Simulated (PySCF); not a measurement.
# GeO (SMILES [O]=[Ge]) at B3LYP/STO-3G

Aim: the vertical ionisation energy of GeO at B3LYP/STO-3G, from 2 runs. Input form: a Python script.

The calculation is run with PySCF 2.14.0.

14 further runs of the same task are left out: 6 that didn't finish, 8 set aside as unsound or not needed.

**1. Starting point**

GeO has 2 atoms, charge 0, and is taken as a singlet. As SMILES, `[O]=[Ge]`. Geometry: relaxed at PBE0-D4/def2-TZVP.

Bond lengths: O1–Ge2 1.623 Å.

**2. The energy at B3LYP/STO-3G**

calc.py reads:

```python
from pyscf import gto, dft

mol = gto.M(
    atom='''
O      0.000000     0.000000    -0.023040
Ge     0.000000     0.000000     1.599530
''',
    max_memory=1860,
    spin=0,
    charge=0,
    basis='sto-3g',
    verbose=4,
)

mf = dft.RKS(mol, xc='b3lyp')
mf.conv_tol = 1e-10
mf.grids.level = 5
mf.kernel()
if not mf.converged:
    mf = mf.newton().run(mf.mo_coeff, mf.mo_occ)

etot = mf.e_tot
print(f'total energy: {etot:.8f} hartree')
```

Command:

```
$ OMP_NUM_THREADS=1 python calc.py
```

Output:

```text
PySCF version 2.14.0

[INPUT] num. atoms = 2
[INPUT] num. electrons = 40
[INPUT] charge = 0
[INPUT] spin (= nelec alpha-beta = 2S) = 0
[INPUT] symmetry False subgroup None
[INPUT] Mole.unit = angstrom
[INPUT] Symbol           X                Y                Z      unit          X                Y                Z       unit  Magmom
[INPUT]  1 O      0.000000000000   0.000000000000  -0.023040000000 AA    0.000000000000   0.000000000000  -0.043539289910 Bohr   0.0
[INPUT]  2 Ge     0.000000000000   0.000000000000   1.599530000000 AA    0.000000000000   0.000000000000   3.022673628026 Bohr   0.0

nuclear repulsion = 83.4906142696586
number of shells = 11
number of NR pGTOs = 69
number of NR cGTOs = 23
basis = sto-3g
ecp = {}

[... 55 lines left out ...]
converged SCF energy = -2127.19217402495
total energy: -2127.19217402 hartree
```

Wall time 2.7 s (1 thread of Arm Neoverse V1, shared host); peak memory 0.19 GiB.

**3. The doublet cation, same level**

input.xyz reads:

```xyz
2
GeO
O      0.000000     0.000000    -0.023040
Ge     0.000000     0.000000     1.599530
```

calc.py reads:

```python
from pyscf import gto, dft

mol = gto.M(
    atom='input.xyz',
    spin=1,
    basis='sto-3g',
    verbose=4,
    charge=1,
    max_memory=1860,
)

ks = dft.UKS(mol, xc='b3lyp')
ks.conv_tol = 1e-10
ks.grids.level = 5
ks.kernel()
if not ks.converged:
    ks = ks.newton().run(ks.mo_coeff, ks.mo_occ)

etot = ks.e_tot
print('E(%s) = %.9f' % ('B3LYP', etot))
```

Command:

```
$ OMP_NUM_THREADS=1 python calc.py
```

Output:

```text
PySCF version 2.14.0

[INPUT] num. atoms = 2
[INPUT] num. electrons = 39
[INPUT] charge = 1
[INPUT] spin (= nelec alpha-beta = 2S) = 1
[INPUT] symmetry False subgroup None
[INPUT] Mole.unit = angstrom
[INPUT] Symbol           X                Y                Z      unit          X                Y                Z       unit  Magmom
[INPUT]  1 O      0.000000000000   0.000000000000  -0.023040000000 AA    0.000000000000   0.000000000000  -0.043539289910 Bohr   0.0
[INPUT]  2 Ge     0.000000000000   0.000000000000   1.599530000000 AA    0.000000000000   0.000000000000   3.022673628026 Bohr   0.0

nuclear repulsion = 83.4906142696586
number of shells = 11
number of NR pGTOs = 69
number of NR cGTOs = 23
basis = sto-3g
ecp = {}

[... 34 lines left out ...]
WARN: HOMO -0.528815201297309 >= LUMO -0.528815201297307
[... 50 lines left out ...]
converged SCF energy = -2126.90179255681  <S^2> = 0.75711137  2S+1 = 2.0070988
E(B3LYP) = -2126.901792557
```

Wall time 4.2 s (1 thread of Arm Neoverse V1, shared host); peak memory 0.19 GiB.

**4. Summary of results**

Level: B3LYP/STO-3G.

```
                                          quantity           value
                         singlet GeO: total energy  -2127.19217 Eh
                        singlet GeO: dipole moment          0.77 D
                          singlet GeO: HOMO energy        -3.32 eV
                          singlet GeO: LUMO energy         1.91 eV
                        singlet GeO: HOMO–LUMO gap         5.23 eV
                      doublet cation: total energy  -2126.90179 Eh
doublet cation: HOMO energy (highest over α and β)       -15.05 eV
 doublet cation: LUMO energy (lowest over α and β)       -11.88 eV
                              doublet cation: ⟨S²⟩           0.757
vertical ionisation energy (to the doublet cation)        7.902 eV
```

Removing an electron at fixed nuclei costs 7.90 eV (182 kcal/mol). The negative HOMO energy of the first species, 3.32 eV, lies 4.58 eV below that difference. In a minimal basis such a difference can be off by several eV, whatever the method.
